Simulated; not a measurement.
# Ta3H: what a guessed cell relaxes into, part 3 of 3

Aim: relax a trial structure of Ta3H and see where it ends.

DFT PBE, scalar-relativistic, plane waves, PAW. The steps go on from the part before.

**6. Changed: dispersion d3bjatm, hubbard.sites [{species: Ta, l: d, u_eff: 1.0}], hubbard.double_counting fll**

Input file input.yaml:

```yaml
crystal:
  lattice:
    - [4.6098144655, 0.0, 0.0]
    - [-2.3049072327, 3.9922164338, 0.0]
    - [0.0, 0.0, 3.3647803092]
  atoms:
    - { symbol: Ta, position: [0.3333333333, 0.6666666667, 0.0] }
    - { symbol: Ta, position: [0.6666666667, 0.3333333333, 0.0] }
    - { symbol: Ta, position: [0.0, 0.0, 0.5] }
    - { symbol: H, position: [0.0, 0.0, 0.0] }
basis:
  ecutwfc: 420
kpoints:
  mp_grid: { grid: [12, 12, 14] }
hamiltonian:
  xc: pbe
  dispersion: d3bjatm
  hubbard: { sites: [{ species: Ta, l: d, u_eff: 1.0 }], double_counting: fll }
scf:
  occupations: { method: gaussian, width: 0.1 }
output:
  forces: true
  eigenvalues: true
  stress: true
```

On the command line:

```sh
> dft run input.yaml --threads 1 --pin off --max-ram 2560MiB --backend cpu --events-out ev --progress --plain --runs-dir out
```

Standard output, cut to the lines that bear on the results:

```text
Warning: RAYON_NUM_THREADS=1 ignored (pool sized by the plan → 1); use --threads N
Ta: projections on atomic orbitals take those of the free atom [Kr 4d10 4f14] 5s2 5p6 5d3 6s2, of charge +0.00 (hamiltonian.pseudopotentials.projection_atoms); the dataset's partial waves leave at most 6.0e-5 of an orbital's norm unspanned inside its sphere
[...]
  atom   1  Ta     0.00000000    -0.00000000     0.00000000
  atom   2  Ta    -0.00000000     0.00000000     0.00000000
  atom   3  Ta     0.00000000    -0.00000000     0.00000000
  atom   4  H      0.00000000    -0.00000000     0.00000000
[...]
--- Stress (GPa, compression-positive) ---
       -3.658313       0.000000       0.000000
        0.000000      -3.658313       0.000000
        0.000000       0.000000      -2.890473
  P = ⅓ Tr σ = -3.4024 GPa (-34.024 kbar)
--- Band table (eV; the first three rows and the last of 152) ---
[...]
Occupation matrices written to <dir>
```

It took 23 s on 1 thread of Arm Neoverse V1, shared host; peak memory 0.63 GiB.

```tsv
run	ending	energy change	pressure (GPa)	gap (eV)	force (eV/Å)	cycles	time
step 5	converged	0	0.0	0.00	0.00	-	71 s
variant	converged	+470.8 meV/atom (Hubbard term changed: no physical gain or loss) (dispersion and other settings together)	-3.4	0.00	0.00	8	23 s
```

Changing the dispersion term, Hubbard U and double counting of the Hubbard term moves the energy by +470.8 meV/atom, and the pressure goes from 0.0 to -3.4 GPa. The U term adds an energy of its own, so the shift says nothing about which run is better.

**7. Summary of results**

This closing draws on all 3 parts. Changes of volume or cell count from the first structure of part 1.

| quantity | value |
| --- | --- |
| symmetry at the end (tolerance 0.05 Å) | space group P6/mmm (No. 191) |
| conventional cell | a = 4.610 Å, b = 4.610 Å, c = 3.365 Å, α = 90.00°, β = 90.00°, γ = 120.00° |
| volume | 15.48 Å³/atom |
| energy over the elements (uncorrected; H, N, O, F and Cl as molecules) | +0.80 eV/atom |
| gap on the mesh | none (metal) |

The space group P6/mmm (No. 191) is kept, and the volume per atom shrinks by 4.9 % from the first guess. With a positive formation energy it can't be a ground state. No finished test with a distortion of lower symmetry is shown, so the end may be a saddle point. The runs treat Ta without spin-orbit coupling.
